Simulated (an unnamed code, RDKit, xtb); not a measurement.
# C4H7FSi: ranking a sample of isomers

A sample of isomers of C4H7FSi is drawn. Aim: find which of them has the lowest free energy at 298.15 K, then its properties. The sample is small against all isomers, and the most stable one of this formula need not be in it.

Plan: many cheap relaxations first (GFN2-xTB), then density-functional screening, relaxation at PBE-D3(BJ)/def2-SVP, vibrations (at GFN2-xTB) and a final energy. The numbers are computed, not measured.

## 1. Candidates

Isomers were taken from a list of plausible structures; this is a sample, not all of them. That gives 14 candidates.

```tsv
label	SMILES	spin
c008	C#CCC[SiH2]F	singlet
c014	C#C[Si](C)(C)F	singlet
c053	C=C=CC[SiH2]F	singlet
c284	C=C[C@@H]1[SiH2][C@H]1F	singlet
c285	F[C@@H]1C=CC[SiH2]1	singlet
c361	C#C[SiH2]CCF	singlet
c394	F[SiH]1CC=CC1	singlet
c475	FC1=CC[SiH2]C1	singlet
c554	F/C=C/[C@@H]1C[SiH2]1	singlet
c709	C#C[C@H]([SiH3])CF	singlet
c727	C=C[SiH](F)C=C	singlet
c754	C=C1[SiH2][C@@H]1CF	singlet
c759	C[C@H](F)C#C[SiH3]	singlet
c859	C#C[Si@H](C)CF	singlet
```

Candidates are built by distance geometry, with a force field where one applies, in up to four conformers (letters a to d).

## 2. First filter: tight binding

All 28 starts are relaxed the same way. One of them, c475a (taken from a list of plausible isomers, embedded by distance geometry and MMFF94), in full:

The input, start.xyz:

```xyz
13
c475a
C      1.110512    -0.994848    -0.739246
C      2.006971     0.046794    -0.872607
C      3.318413    -0.072059    -0.138160
C      1.470375    -2.160834     0.034178
F     -0.031183    -0.885867    -1.389123
Si     3.197937    -1.788100     0.742654
H      1.746464     0.929119    -1.439137
H      3.427760     0.723510     0.592979
H      4.136936    -0.080346    -0.838668
H      4.224135    -2.726465     0.259780
H      3.140360    -1.623715     2.206834
H      0.753833    -2.281391     0.899167
H      1.457515    -3.028621    -0.513750
```

Run with:

```console
$ xtb start.xyz --gfn 2 --opt
```

Standard output, shortened:

```text
* xtb version 6.7.1
[...]
          :  # basis functions                  37          :
[...]
          :  # electrons                        34          :
[...]
          :  Hamiltonian                  GFN2-xTB          :
[...]
          :  net charge                          0          :
          :  unpaired electrons                  0          :
[...]
   *** convergence criteria satisfied after 13 iterations ***
[...]
   *** GEOMETRY OPTIMIZATION CONVERGED AFTER 7 ITERATIONS ***
[...]
   *** convergence criteria satisfied after 3 iterations ***
[...]
         ::                     SUMMARY                     ::
         :::::::::::::::::::::::::::::::::::::::::::::::::::::
         :: total energy             -18.566077504508 Eh    ::
         :: gradient norm              0.000466041425 Eh/a0 ::
         :: HOMO-LUMO gap              5.031392082761 eV    ::
         ::.................................................::
         :: SCC energy               -18.787198539433 Eh    ::
         :: -> isotropic ES            0.029496845321 Eh    ::
         :: -> anisotropic ES          0.001722192422 Eh    ::
         :: -> anisotropic XC          0.002826281493 Eh    ::
         :: -> dispersion             -0.008495002805 Eh    ::
         :: repulsion energy           0.221121034925 Eh    ::
         :: add. restraining           0.000000000000 Eh    ::
         :: total charge               0.000000000000 e     ::
         :::::::::::::::::::::::::::::::::::::::::::::::::::::
[...]
        17        2.0000           -0.3855053             -10.4901 (HOMO)
        18                         -0.2006050              -5.4587 (LUMO)
[...]
     #   Z          covCN         q      C6AA      α(0)
     1   6 C        2.849     0.141    24.916     8.181
     2   6 C        2.960    -0.078    29.956     8.977
     3   6 C        3.713    -0.159    23.734     6.961
     4   6 C        3.708    -0.173    24.038     7.008
     5   9 F        0.786    -0.242    11.680     4.037
     6  14 Si       3.742     0.465    97.853    18.935
     7   1 H        0.926     0.041     2.439     2.442
     8   1 H        0.924     0.036     2.509     2.477
     9   1 H        0.924     0.036     2.509     2.477
    10   1 H        0.918    -0.075     4.770     3.416
    11   1 H        0.918    -0.075     4.766     3.415
    12   1 H        0.924     0.043     2.414     2.430
    13   1 H        0.924     0.043     2.413     2.429
[...]
     #   Z sym  total        # sym  WBO       # sym  WBO       # sym  WBO
 ---------------------------------------------------------------------------
     1   6 C    3.874 --     2 C    1.861     4 C    1.032     5 F    0.941
     2   6 C    3.986 --     1 C    1.861     3 C    1.040     7 H    0.964
     3   6 C    3.981 --     2 C    1.040     8 H    0.969     9 H    0.969
                             6 Si   0.885
     4   6 C    3.976 --     1 C    1.032    12 H    0.968    13 H    0.968
                             6 Si   0.872
     5   9 F    1.076 --     1 C    0.941
     6  14 Si   3.538 --    11 H    0.887    10 H    0.887     3 C    0.885
                             4 C    0.872
     7   1 H    0.998 --     2 C    0.964
     8   1 H    0.999 --     3 C    0.969
     9   1 H    0.999 --     3 C    0.969
    10   1 H    0.994 --     6 Si   0.887
[...]
molecular dipole:
                 x           y           z       tot (Debye)
 q only:        1.137      -0.343       0.770
   full:        0.854      -0.109       0.494       2.523
molecular quadrupole (traceless):
[...]
          | TOTAL ENERGY              -18.566077504508 Eh   |
          | GRADIENT NORM               0.000466041425 Eh/α |
          | HOMO-LUMO GAP               5.031392082761 eV   |
           -------------------------------------------------
[...]
```

## 3. What the search left

28 of the 28 relaxations converged; 1 ended on a minimum already found. 27 distinct structures remain, the lowest 22 here:

```tsv
label	start	SMILES after	spin	energy (kcal/mol)
c394a	drawn	F[SiH]1CC=CC1	singlet	0.0
c008a	drawn	C#CCC[SiH2]F	singlet	23.8
c008b	drawn	C#CCC[SiH2]F	singlet	23.9
c008c	drawn	C#CCC[SiH2]F	singlet	24.6
c053a	drawn	C=C=CC[SiH2]F	singlet	25.0
c053b	drawn	C=C=CC[SiH2]F	singlet	25.2
c727a	drawn	C=C[SiH](F)C=C	singlet	34.1
c475a	drawn	FC1=CC[SiH2]C1	singlet	35.1
c727b	drawn	C=C[SiH](F)C=C	singlet	35.1
c014a	drawn	C#C[Si](C)(C)F	singlet	35.5
c285a	drawn	F[C@@H]1C=CC[SiH2]1	singlet	41.7
c759a	drawn	C[C@H](F)C#C[SiH3]	singlet	58.3
c709a	drawn	C#C[C@H]([SiH3])CF	singlet	64.9
c709b	drawn	C#C[C@H]([SiH3])CF	singlet	65.5
c709c	drawn	C#C[C@H]([SiH3])CF	singlet	65.8
c554c	drawn	F/C=C/[C@@H]1C[SiH2]1	singlet	68.5
c554a	drawn	F/C=C/[C@@H]1C[SiH2]1	singlet	69.4
c361b	drawn	C#C[SiH2]CCF	singlet	69.7
c361a	drawn	C#C[SiH2]CCF	singlet	69.9
c361c	drawn	C#C[SiH2]CCF	singlet	70.8
c284b	drawn	C=C[C@@H]1[SiH2][C@H]1F	singlet	73.1
c284a	drawn	C=C[C@@H]1[SiH2][C@H]1F	singlet	73.7
```

## 4. Single points on the low minima

A choice of the minima (the low ones first, few conformers of a pattern, up to a cap) and the lowest that fell apart get a single point at r2SCAN-D4/def2-SVP on the tight-binding geometry, and one at HF/STO-3G for comparison. The lowest singlets are also tried as triplets at the same geometry (label ending in t). The first, c394a:

The input, input.yaml:

```yaml
crystal:
  periodic: [false, false, false]
  atoms:
    - {symbol: C, position_ang: [1.481882, 1.809534, -0.321065]}
    - {symbol: C, position_ang: [2.495732, 0.911875, 0.331661]}
    - {symbol: C, position_ang: [2.108925, -0.268112, 0.785092]}
    - {symbol: C, position_ang: [0.668735, -0.670896, 0.632470]}
    - {symbol: F, position_ang: [-1.233652, 1.532089, 0.685334]}
    - {symbol: Si, position_ang: [-0.132030, 0.806468, -0.257070]}
    - {symbol: H, position_ang: [-0.843307, 0.560662, -1.499827]}
    - {symbol: H, position_ang: [1.806218, 2.062158, -1.331236]}
    - {symbol: H, position_ang: [1.416312, 2.753597, 0.223686]}
    - {symbol: H, position_ang: [3.513778, 1.263012, 0.415469]}
    - {symbol: H, position_ang: [2.785959, -0.957303, 1.268001]}
    - {symbol: H, position_ang: [0.230899, -0.864660, 1.613667]}
    - {symbol: H, position_ang: [0.603505, -1.607588, 0.078073]}
basis:
  gaussian: {orbitals: def2-SVP}
hamiltonian: {xc: r2scan, dispersion: d4}
scf: {lower_state_search: off}
```

Run with:

```console
$ dft run input.yaml --threads 2 --pin off --max-ram 4350MiB --events-out events.jsonl --progress --plain --runs-dir runs
```

Standard output, shortened:

```text
Warning: RAYON_NUM_THREADS=2 ignored (pool sized by the plan → 2); use --threads N
Functional definition: r2SCAN
  name "r2SCAN"
[...]
1382 factors; their error is unknown
[...]
mean field -14845.72947930 eV, -545.5704955674 hartree, gradient 7.2e-6 eV, S^2 0.000000; 0 other end points of the search recorded, 0 dependent functions left out
reference -14845.72948973 eV, -545.5704959508 hartree; 27, 27 occupied and 96, 96 virtual orbitals, 1382 factors
Total energy: -14845.80669690 eV, -545.5733332618 hartree
Checks for a lower state left out: stability, starts, cluster_reference, orbital_swaps, neighbouring_geometries, increment
```

Run time: 2.2 s. Hardware: 2 threads of Intel Xeon at 2.70GHz, shared host.

Relative energies in kcal/mol, each column from its lowest structure that stays in one piece:

```tsv
label	SMILES	spin	GFN2-xTB	HF/STO-3G	r2SCAN-D4/def2-SVP
c394a	F[SiH]1CC=CC1	singlet	0.0	0.0	0.0
c053a	C=C=CC[SiH2]F	singlet	25.0	64.4	38.1
c053b	C=C=CC[SiH2]F	singlet	25.2	64.2	38.4
c008b	C#CCC[SiH2]F	singlet	23.9	54.1	44.6
c008a	C#CCC[SiH2]F	singlet	23.8	53.7	44.7
c394at	F[SiH]1CC=CC1	triplet	–	–	98.6
c053at	C=C=CC[SiH2]F	triplet	–	–	143.5
```

Measured from c394a, GFN2-xTB misplaces c008a by 21 kcal/mol against r2SCAN-D4/def2-SVP, so minima dropped on its energies alone could hide the lowest isomer.

## 5. Refinement at PBE-D3(BJ)/def2-SVP

3 candidates are relaxed at PBE-D3(BJ)/def2-SVP (chosen among the lowest in one piece, one conformer a pattern). The first, c394a:

input.yaml: that of step 4 with these lines changed.

```diff
@@ -17,4 +17,10 @@
 basis:
-  gaussian: {orbitals: def2-SVP}
-hamiltonian: {xc: r2scan, dispersion: d4}
-scf: {lower_state_search: off}
+  gaussian:
+    orbitals: def2-SVP
+hamiltonian:
+  xc: {name: PBE}
+  dispersion: d3bj
+scf:
+  lower_state_search: "off"
+relax:
+  f_tol: 0.006
```

Run with:

```console
$ dft run input.yaml --threads 2 --pin off --max-ram 4350MiB --events-out events.jsonl --progress --plain --runs-dir runs
```

Standard output, shortened:

```text
Warning: RAYON_NUM_THREADS=2 ignored (pool sized by the plan → 2); use --threads N
[...]
Functional definition: PBE
  name "PBE"
[...]
1382 factors; their error is unknown
[...]
mean field -14837.65879968 eV, -545.2739035619 hartree, gradient 4.8e-6 eV, S^2 0.000000; 0 other end points of the search recorded, 0 dependent functions left out
[...]
reference -14837.65883453 eV, -545.2739048428 hartree; 27, 27 occupied and 96, 96 virtual orbitals, 1382 factors
relax step   1: F+E_penalty+E_count = -14837.97609188 eV  Δ(F+E_penalty+E_count) = +0.000e0 eV  max|allowed force component| = 1.163e0 eV/Å  Δτ_max = 0.0000 Å  (19 SCF iters, accepted)
[...]
relax step   3: F+E_penalty+E_count = -14838.13041002 eV  Δ(F+E_penalty+E_count) = -1.501e-2 eV  max|allowed force component| = 1.646e-1 eV/Å  Δτ_max = 0.0266 Å  (21 SCF iters, accepted)
[...]
Atom 4 at    -1.111517     1.569208     0.892089 Å, force     0.001333    -0.000682    -0.000606 eV/Å
Atom 5 at    -0.111699     0.826611    -0.187794 Å, force    -0.000890    -0.000507    -0.001936 eV/Å
Atom 6 at    -0.926117     0.615859    -1.431203 Å, force    -0.000268     0.000205     0.000123 eV/Å
Atom 7 at     1.796994     1.920665    -1.455791 Å, force    -0.001218    -0.000071     0.001634 eV/Å
Atom 8 at     1.422520     2.837977     0.017525 Å, force     0.000843    -0.001775    -0.000499 eV/Å
Atom 9 at     3.511158     1.318373     0.556290 Å, force    -0.000131     0.000394     0.001140 eV/Å
Atom 10 at     2.783011    -0.901858     1.410091 Å, force     0.001183    -0.001177    -0.002212 eV/Å
Atom 11 at     0.150479    -1.042913     1.508591 Å, force     0.001663     0.000322    -0.001289 eV/Å
Atom 12 at     0.644007    -1.596163    -0.104694 Å, force    -0.000784     0.001688     0.000955 eV/Å
Dipole moment:     0.246130    -0.140446    -0.155573 e Å
Checks for a lower state left out: stability, starts, cluster_reference, orbital_swaps, neighbouring_geometries, increment
```

It took 25 s on 2 threads of Intel Xeon at 2.70GHz, shared host.

Energy change by step (eV): 0.0000, -0.1393, -0.1543, -0.1557, -0.1565, -0.1584, -0.1591, -0.1596, -0.1599, -0.1599, -0.1599.

After the run. Bond lengths: C1–C2 1.514 Å, C2–C3 1.353 Å, C3–C4 1.514 Å, C1–Si6 1.896 Å, C4–Si6 1.896 Å, F5–Si6 1.648 Å, Si6–H7 1.501 Å, C1–H8 1.113 Å, C1–H9 1.112 Å, C2–H10 1.104 Å, C3–H11 1.104 Å, C4–H12 1.112 Å, C4–H13 1.113 Å. Some angles: C1–C2–C3 119.2°, C2–C1–Si6 102.0°, C2–C3–C4 119.2°, C3–C4–Si6 102.0°, C1–Si6–C4 96.5°, C1–Si6–F5 110.6°, C4–Si6–F5 110.6°, C1–C2–H10 119.9°, C3–C2–H10 120.9°, C2–C1–H8 111.8°.

(Part 1 of 2 ends here.)
